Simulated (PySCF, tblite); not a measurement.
# C₅H₉BF₂S: geometry, infrared bands and NMR shifts

Aim: predict the infrared bands and NMR shifts of C₅H₉BF₂S (`C/C=C(\C)SCB(F)F`).

The runs use tblite 0.8.0 and PySCF 2.14.0, with density-fitted response routines of our own; the level of theory stands in each step. All values are computed, except where a source is named. Atoms are numbered from 0 throughout.

### Step 1. The molecule as given

18 atoms, charge 0, multiplicity 1; geometry from: force field or distance geometry start.

Bonds of the start (Å): C0–C1 1.47, C1–C2 1.35, C2–C3 1.49, C2–S4 1.79, S4–C5 1.79, C5–B6 1.59, B6–F7 1.46, B6–F8 1.47, C0–H9 1.12, C0–H10 1.12, C0–H11 1.10, C1–H12 1.09, C3–H13 1.10, C3–H14 1.11, C3–H15 1.14, C5–H16 1.12, C5–H17 1.11.

### Step 2. Relaxing the molecule with GFN2-xTB

The job: settings as JSON, then the geometry in Å.

```
{"job": {"kind": "relax", "xc": "GFN2-xTB", "basis": "xTB"}, "charge": 0, "multiplicity": 1}
C     -2.947200    -0.264300     0.186500
C     -1.749800    -0.705800    -0.538500
C     -0.525000    -0.167000    -0.351700
C     -0.296800     0.973000     0.583900
S      0.785100    -0.883500    -1.336400
C      2.314400    -0.029600    -0.969400
B      2.840200    -0.261400     0.516000
F      2.273900    -1.364000     1.284700
F      4.225200     0.111500     0.837800
H     -3.865600    -0.653300    -0.316200
H     -2.892800    -0.597500     1.250600
H     -2.961100     0.839900     0.202700
H     -1.878900    -1.540400    -1.228400
H     -1.205000     1.240200     1.137000
H      0.069200     1.886700     0.071200
H      0.503600     0.671100     1.338100
H      2.162200     1.079500    -1.037800
H      3.139600    -0.328900    -1.641800
```

On the command line:

```
OMP_NUM_THREADS=1 python probes_run.py task.json out
```

This one command runs all jobs of the session in turn.

Output:

```text
step      E/eV     max force
  0    -796.21115    3.847
  1    -796.89421    2.572
  2    -797.07393    3.585
  3    -797.24159    0.750
  4    -797.27703    0.486
  5    -797.32002    0.415
  6    -797.32914    0.319
  7    -797.34417    0.265
  8    -797.35265    0.306
  9    -797.35972    0.225
 10    -797.36461    0.205
 11    -797.36924    0.156
 12    -797.37292    0.184
 13    -797.37641    0.153
 14    -797.38010    0.209
 15    -797.38402    0.242
 16    -797.38703    0.163
 17    -797.38862    0.101
 18    -797.38952    0.088
 19    -797.39029    0.089
 20    -797.39114    0.089
 21    -797.39186    0.065
 22    -797.39230    0.044
 23    -797.39262    0.046
 24    -797.39301    0.056
 25    -797.39349    0.051
 26    -797.39396    0.046
 27    -797.39436    0.049
 28    -797.39474    0.052
 29    -797.39520    0.050
 30    -797.39573    0.064
 31    -797.39621    0.052
 32    -797.39664    0.052
 33    -797.39717    0.058
 34    -797.39808    0.076
 35    -797.39960    0.133
 36    -797.40174    0.164
 37    -797.40443    0.141
 38    -797.40779    0.131
 39    -797.41159    0.181
 40    -797.41559    0.214
 41    -797.40966    0.794
 42    -797.42205    0.140
 43    -797.42482    0.112
 44    -797.42868    0.395
 45    -797.43144    0.124
 46    -797.43347    0.111
 47    -797.43820    0.202
 48    -797.43947    0.083
 49    -797.44097    0.090
 50    -797.44404    0.116
 51    -797.44551    0.131
 52    -797.44753    0.092
 53    -797.44923    0.138
 54    -797.45027    0.080
 55    -797.45101    0.097
 56    -797.45159    0.066
 57    -797.45230    0.049
 58    -797.45272    0.050
 59    -797.45316    0.057
 60    -797.45357    0.050
 61    -797.45405    0.044
 62    -797.45445    0.042
 63    -797.45471    0.033
 64    -797.45488    0.032
 65    -797.45510    0.034
 66    -797.45543    0.040
 67    -797.45587    0.044
 68    -797.45632    0.040
 69    -797.45670    0.050
 70    -797.45703    0.046
 71    -797.45736    0.039
 72    -797.45767    0.032
 73    -797.45791    0.036
 74    -797.45812    0.035
 75    -797.45837    0.054
 76    -797.45868    0.062
 77    -797.45898    0.051
 78    -797.45922    0.035
 79    -797.45940    0.038
 80    -797.45958    0.036
 81    -797.45981    0.032
 82    -797.46005    0.027
 83    -797.46026    0.033
 84    -797.46046    0.032
 85    -797.46067    0.030
 86    -797.46090    0.032
 87    -797.46114    0.037
 88    -797.46141    0.041
 89    -797.46177    0.055
 90    -797.46225    0.060
 91    -797.46289    0.056
 92    -797.46366    0.071
 93    -797.46444    0.058
 94    -797.46512    0.058
 95    -797.46575    0.061
 96    -797.46626    0.051
 97    -797.46670    0.039
 98    -797.46697    0.035
 99    -797.46721    0.035
100    -797.46744    0.036
101    -797.46774    0.050
102    -797.46813    0.051
103    -797.46842    0.072
104    -797.46869    0.038
105    -797.46887    0.030
106    -797.46901    0.028
107    -797.46913    0.026
108    -797.46934    0.032
109    -797.46956    0.030
110    -797.46980    0.033
111    -797.47000    0.028
112    -797.47015    0.029
113    -797.47030    0.033
114    -797.47055    0.033
115    -797.47092    0.047
116    -797.47136    0.052
117    -797.47168    0.040
118    -797.47186    0.030
119    -797.47198    0.028
120    -797.47213    0.026
121    -797.47229    0.024
122    -797.47242    0.024
123    -797.47252    0.028
124    -797.47263    0.027
125    -797.47281    0.032
126    -797.47309    0.035
127    -797.47338    0.052
128    -797.47360    0.057
129    -797.47386    0.041
130    -797.47409    0.031
131    -797.47435    0.034
132    -797.47454    0.028
133    -797.47473    0.027
134    -797.47491    0.029
135    -797.47517    0.034
136    -797.47537    0.030
137    -797.47553    0.032
138    -797.47567    0.037
139    -797.47589    0.047
140    -797.47620    0.049
141    -797.47661    0.076
142    -797.47713    0.073
143    -797.47804    0.069
144    -797.47928    0.154
145    -797.47844    0.211
146    -797.48113    0.150
147    -797.48219    0.151
148    -797.48402    0.213
149    -797.48615    0.227
150    -797.48787    0.123
151    -797.48842    0.340
152    -797.49143    0.056
153    -797.49222    0.100
154    -797.49331    0.176
155    -797.49407    0.170
156    -797.49483    0.120
157    -797.49577    0.086
158    -797.49631    0.128
159    -797.49695    0.122
160    -797.49808    0.149
161    -797.49911    0.070
162    -797.50063    0.109
163    -797.50230    0.175
164    -797.50374    0.089
165    -797.50409    0.308
166    -797.50581    0.082
167    -797.50670    0.050
168    -797.50743    0.145
169    -797.50787    0.062
170    -797.50823    0.031
171    -797.50851    0.041
172    -797.50877    0.035
173    -797.50898    0.030
174    -797.50910    0.034
175    -797.50919    0.018
176    -797.50927    0.023
177    -797.50934    0.020
178    -797.50941    0.025
179    -797.50949    0.026
180    -797.50958    0.022
181    -797.50967    0.028
182    -797.50978    0.029
183    -797.50994    0.039
184    -797.51015    0.048
185    -797.51042    0.041
186    -797.51073    0.031
187    -797.51087    0.026
188    -797.51096    0.024
189    -797.51104    0.027
190    -797.51111    0.016
191    -797.51116    0.018
192    -797.51118    0.009
```

Relaxation path: (not every step is listed)

| step | energy from step 0 (eV) | largest force (eV/Å) |
| --- | --- | --- |
| 0 | 0.0000 | 3.8471 |
| 1 | -0.6831 | 2.5722 |
| 2 | -0.8628 | 3.5850 |
| 3 | -1.0304 | 0.7504 |
| 4 | -1.0659 | 0.4862 |
| 5 | -1.1089 | 0.4147 |
| 6 | -1.1180 | 0.3190 |
| 7 | -1.1330 | 0.2651 |
| 8 | -1.1415 | 0.3060 |
| 25 | -1.1823 | 0.0511 |
| 42 | -1.2109 | 0.1399 |
| 59 | -1.2420 | 0.0573 |
| 76 | -1.2475 | 0.0621 |
| 93 | -1.2533 | 0.0584 |
| 110 | -1.2586 | 0.0327 |
| 127 | -1.2622 | 0.0520 |
| 144 | -1.2681 | 0.1535 |
| 161 | -1.2880 | 0.0695 |
| 178 | -1.2983 | 0.0248 |
| 187 | -1.2997 | 0.0262 |
| 188 | -1.2998 | 0.0240 |
| 189 | -1.2999 | 0.0270 |
| 190 | -1.3000 | 0.0156 |
| 191 | -1.3000 | 0.0179 |
| 192 | -1.3000 | 0.0088 |

Distances of close pairs at the start and the end, largest changes first:

| bond | before (Å) | after (Å) | change (Å) |
| --- | --- | --- | --- |
| B6–F8 | 1.470 | 1.320 | -0.150 |
| B6–F7 | 1.459 | 1.315 | -0.143 |
| S4–C5 | 1.790 | 1.856 | +0.066 |
| C3–H15 | 1.140 | 1.090 | -0.050 |
| C5–H16 | 1.122 | 1.088 | -0.033 |
| C0–H9 | 1.117 | 1.088 | -0.029 |
| C0–H10 | 1.116 | 1.090 | -0.026 |
| C1–C2 | 1.351 | 1.326 | -0.025 |

The next job starts from the end point, and lists it.

### Step 3. Infrared spectrum with GFN2-xTB

The job: settings as JSON, then the geometry in Å.

```
{"job": {"kind": "ir", "xc": "GFN2-xTB", "basis": "xTB"}, "charge": 0, "multiplicity": 1}
C     -2.397051    -0.553488     0.688056
C     -1.291362    -0.635406    -0.309183
C     -0.408796     0.312508    -0.594942
C     -0.311919     1.681671    -0.007369
S      0.822217    -0.060126    -1.852265
C      2.353412    -0.125708    -0.806302
B      1.988805    -1.000848     0.446190
F      1.872779    -2.310245     0.403163
F      1.708620    -0.476801     1.625282
H     -3.302500    -0.992161     0.273134
H     -2.126128    -1.125255     1.576049
H     -2.604448     0.468356     0.991542
H     -1.210994    -1.581181    -0.828331
H     -1.263337     1.995654     0.413922
H     -0.014887     2.393319    -0.775366
H      0.434018     1.700216     0.787635
H      2.650922     0.896346    -0.580652
H      3.091888    -0.580532    -1.462220
```

Output:

```text
mode    cm-1     km/mol
  1     -17.9      1.76
  2      30.3      0.87
  3      50.5      0.38
  4      62.4      0.17
  5      77.3      1.20
  6     104.4      2.55
  7     142.6      0.45
  8     249.9      1.11
  9     255.3      1.00
 10     295.5      0.44
 11     332.4      1.31
 12     422.0      1.54
 13     429.0     28.49
 14     440.9      7.83
 15     524.3     54.29
 16     677.8     26.50
 17     684.9     38.56
 18     773.2      1.45
 19     802.6      6.84
 20     827.3     12.24
 21     944.7      0.54
 22    1017.5      9.39
 23    1027.0     25.16
 24    1032.9      9.80
 25    1047.7      5.33
 26    1088.1     31.43
 27    1136.9      3.64
 28    1140.7      9.90
 29    1254.5    369.00
 30    1287.3    346.77
 31    1311.6     23.04
 32    1393.9      5.94
 33    1402.3      6.57
 34    1424.7     17.86
 35    1464.9      0.66
 36    1471.6      6.61
 37    1475.6      6.47
 38    1482.9      7.02
 39    1713.3      5.59
 40    2997.2     13.89
 41    3000.9      9.99
 42    3004.8      9.01
 43    3026.1     21.08
 44    3027.3      2.27
 45    3030.1     16.98
 46    3039.8     10.82
 47    3051.3      8.54
 48    3070.1     39.39
```

The strongest bands and the atoms that carry them (share of the mass-weighted mode):

| cm⁻¹ | km/mol | atoms |
| --- | --- | --- |
| 429 | 28.5 | F8 31 %, F7 31 %, B6 17 %, C5 16 % |
| 524 | 54.3 | B6 61 %, S4 11 % |
| 678 | 26.5 | C5 28 %, S4 15 %, C2 14 %, C3 10 % |
| 685 | 38.6 | C5 31 %, S4 22 %, C2 11 % |
| 1088 | 31.4 | H13 21 %, C2 20 %, H14 18 %, C3 13 % |
| 1254 | 369.0 | B6 69 %, F8 17 % |
| 1287 | 346.8 | B6 70 %, F7 19 % |
| 3070 | 39.4 | H12 79 %, H11 13 % |

### Step 4. Shielding tensors: PBE0/pcSseg-1

Same as in step 3 but for these lines:

```diff
@@ -1,2 +1,2 @@
-{"job": {"kind": "ir", "xc": "GFN2-xTB", "basis": "xTB"}, "charge": 0, "multiplicity": 1}
+{"job": {"kind": "nmr", "xc": "PBE0", "basis": "pcSseg-1"}, "charge": 0, "multiplicity": 1}
 C     -2.397051    -0.553488     0.688056
```

Method: GIAO PBE0/pcSseg-1 NMR shielding, non-relativistic, gas phase.

Output:

```text
coarse grid: 15896 points
cycle   1  E = -817.9792687174  dE =  9.862e-01  |g| = 6.755e-01  |ddm| = 3.854e+00
cycle   2  E = -817.9335206686  dE =  4.575e-02  |g| = 9.037e-01  |ddm| = 9.326e-01
cycle   3  E = -818.0624472883  dE = -1.289e-01  |g| = 7.899e-02  |ddm| = 5.163e-01
cycle   4  E = -818.0636189912  dE = -1.172e-03  |g| = 3.503e-02  |ddm| = 9.825e-02
cycle   5  E = -818.0638781931  dE = -2.592e-04  |g| = 1.345e-02  |ddm| = 4.469e-02
cycle   6  E = -818.0639199626  dE = -4.177e-05  |g| = 3.377e-03  |ddm| = 1.559e-02
cycle   7  E = -818.0639224572  dE = -2.495e-06  |g| = 9.058e-04  |ddm| = 3.384e-03
final grid: 150552 points
cycle   8  E = -818.1278788968  dE = -6.692e-05  |g| = 9.988e-03  |ddm| = 3.431e-02
cycle   9  E = -818.1278651850  dE =  1.371e-05  |g| = 1.230e-02  |ddm| = 2.036e-02
cycle  10  E = -818.1279033971  dE = -3.821e-05  |g| = 7.125e-04  |ddm| = 1.250e-02
cycle  11  E = -818.1279035182  dE = -1.211e-07  |g| = 2.347e-04  |ddm| = 1.087e-03
cycle  12  E = -818.1279035282  dE = -9.990e-09  |g| = 7.246e-05  |ddm| = 2.008e-04
cycle  13  E = -818.1279035291  dE = -9.309e-10  |g| = 2.042e-05  |ddm| = 7.948e-05
converged SCF energy = -818.1279035291

GIAO shielding tensors (ppm)
atom      isotropic    diamagn.    paramagn.     s11        s22        s33       span
  0 C      168.753     248.977     -80.224    151.403    169.768    185.087     33.684
  1 C       41.799     256.534    -214.735    -65.975     52.559    138.812    204.787
  2 C       48.268     264.899    -216.631    -55.184     62.022    137.966    193.150
  3 C      166.051     248.612     -82.562    143.695    167.225    187.233     43.538
  4 S      417.756    1058.844    -641.087    264.013    359.066    630.190    366.177
  5 C      166.677     257.496     -90.819    147.461    171.329    181.241     33.780
  6 B       75.273     192.254    -116.981     53.277     83.016     89.526     36.249
  7 F      252.049     467.416    -215.367     92.139    295.055    368.952    276.813
  8 F      239.335     470.437    -231.103     58.989    296.313    362.702    303.713
  9 H       29.931      27.962       1.970     25.492     27.408     36.893     11.401
 10 H       29.841      29.918      -0.077     25.327     28.429     35.767     10.440
 11 H       29.762      31.290      -1.528     25.229     30.529     33.528      8.299
 12 H       25.052      34.145      -9.093     22.247     22.861     30.047      7.800
 13 H       29.234      31.461      -2.227     24.075     28.882     34.744     10.669
 14 H       29.760      30.370      -0.610     24.851     29.012     35.416     10.565
 15 H       29.479      31.819      -2.340     25.021     29.409     34.005      8.984
 16 H       29.058      31.924      -2.866     24.690     27.521     34.963     10.272
 17 H       29.969      29.575       0.395     25.569     26.617     37.721     12.152
```

Run time: 69 s. Hardware: 1 thread of Arm Neoverse N1, shared host; peak memory 0.93 GiB.

Shifts follow as δ = σ(reference) − σ, with reference shieldings (ppm) from runs at the same level and on the same kind of geometry: ¹H TMS 31.72, ¹³C TMS 186.9, ¹⁹F CFCl3 170.9, ¹¹B BF3·OEt2 100.1, ³³S CS2 504. The references are single molecules in the gas phase, so shifts against H2O, NH3, PH3, H3PO4 or CFCl3 are not on the usual liquid scales and can be off by tens of ppm. Atoms listed in one row are averaged.

| atoms | environment | σ (ppm) | δ (ppm) | δ scaled to CDCl3 |
| --- | --- | --- | --- | --- |
| C1 | alkene CH | 41.8 | 145.1 | 139.7 |
| C2 | fully substituted alkene carbon | 48.3 | 138.7 | 129.0 |
| C3 | allylic methyl carbon | 166.1 | 20.9 | 18.5 |
| C5 | sp3 CH2 bonded to B and S | 166.7 | 20.2 | 13.4 |
| C0 | allylic methyl carbon | 168.8 | 18.2 | 15.8 |
| H12 | hydrogen on an alkene CH | 25.05 | 6.67 | 6.39 |
| H13, H14, H15 | hydrogen on an allylic methyl carbon | 29.49 | 2.23 | 2.20 |
| H16, H17 | hydrogen on an sp3 CH2 bonded to B and S | 29.51 | 2.20 | 2.18 |
| H9, H10, H11 | hydrogen on an allylic methyl carbon | 29.84 | 1.87 | 1.87 |
| S4 | sulfide sulfur | 418 | 86 | – |
| B6 | boron bonded to C, 2 F | 75.3 | 24.8 | – |
| F7, F8 | fluorine bonded to B | 245.7 | -74.7 | – |

The scaled column applies a straight-line fit of computed shieldings to shifts measured in CDCl3, with any fitted terms for Cl, Br or S neighbours, and one for carbons that bear F (root-mean-square error 0.16 ppm for H, 1.9 ppm for C).

The run also stored atomic charges by several schemes (e):

| atoms | Mulliken | IAO | Hirshfeld | ESP fit |
| --- | --- | --- | --- | --- |
| C0 | -0.21 | -0.43 | -0.11 | -0.34 |
| C1 | -0.05 | -0.13 | -0.04 | 0.10 |
| C2 | -0.58 | -0.11 | -0.02 | -0.03 |
| C3 | -0.13 | -0.43 | -0.13 | -0.30 |
| S4 | 0.05 | 0.11 | 0.01 | -0.19 |
| C5 | -0.55 | -0.53 | -0.16 | -0.50 |
| B6 | 0.81 | 0.73 | 0.30 | 0.64 |
| F7, F8 | -0.29 | -0.31 | -0.14 | -0.26 |

Mayer bond orders: C0–C1 1.07, C1–C2 1.80, C2–C3 1.03, C2–S4 1.11, S4–C5 0.95, C5–B6 0.95, B6–F7 1.13, B6–F8 1.09.

### Step 5. Summary of results

| quantity | value |
| --- | --- |
| strongest single infrared mode (GFN2-xTB) | 1254 cm⁻¹, 369 km/mol |
| zero-point energy (GFN2-xTB) | 83.7 kcal/mol |
| ¹³C shifts against TMS (PBE0/pcSseg-1) | 145.1, 138.7, 20.9, 20.2, 18.2 ppm |
| ¹H shifts against TMS (PBE0/pcSseg-1, means over atoms taken as alike) | 6.67, 2.23, 2.20, 1.87 ppm |
| ³³S shifts against CS2 (PBE0/pcSseg-1) | 86 ppm |
| ¹¹B shifts against BF3·OEt2 (PBE0/pcSseg-1) | 24.8 ppm |
| ¹⁹F shifts against CFCl3 (PBE0/pcSseg-1, means over atoms taken as alike) | -74.7 ppm |

The optimisation took 192 steps and gained 1.300 eV; among the close pairs (by a distance rule), B6–F8 changed most, from 1.470 to 1.320 Å. The lowest mode is slightly imaginary (18i cm⁻¹), a soft motion within the noise of the Hessian, so the minimum is not strictly shown. The strongest single mode, at 1254 cm⁻¹, moves mainly B6. GFN2-xTB is a fitted tight-binding method: band positions and strengths are rough. Its intensities can rank the bands wrongly. H12 (hydrogen on an alkene CH) lies farthest downfield among hydrogen, at 6.67 ppm; olefinic region. At PBE0/pcSseg-1: The widest tensor belongs to S4: span 366 ppm, with a paramagnetic part of -641 ppm.
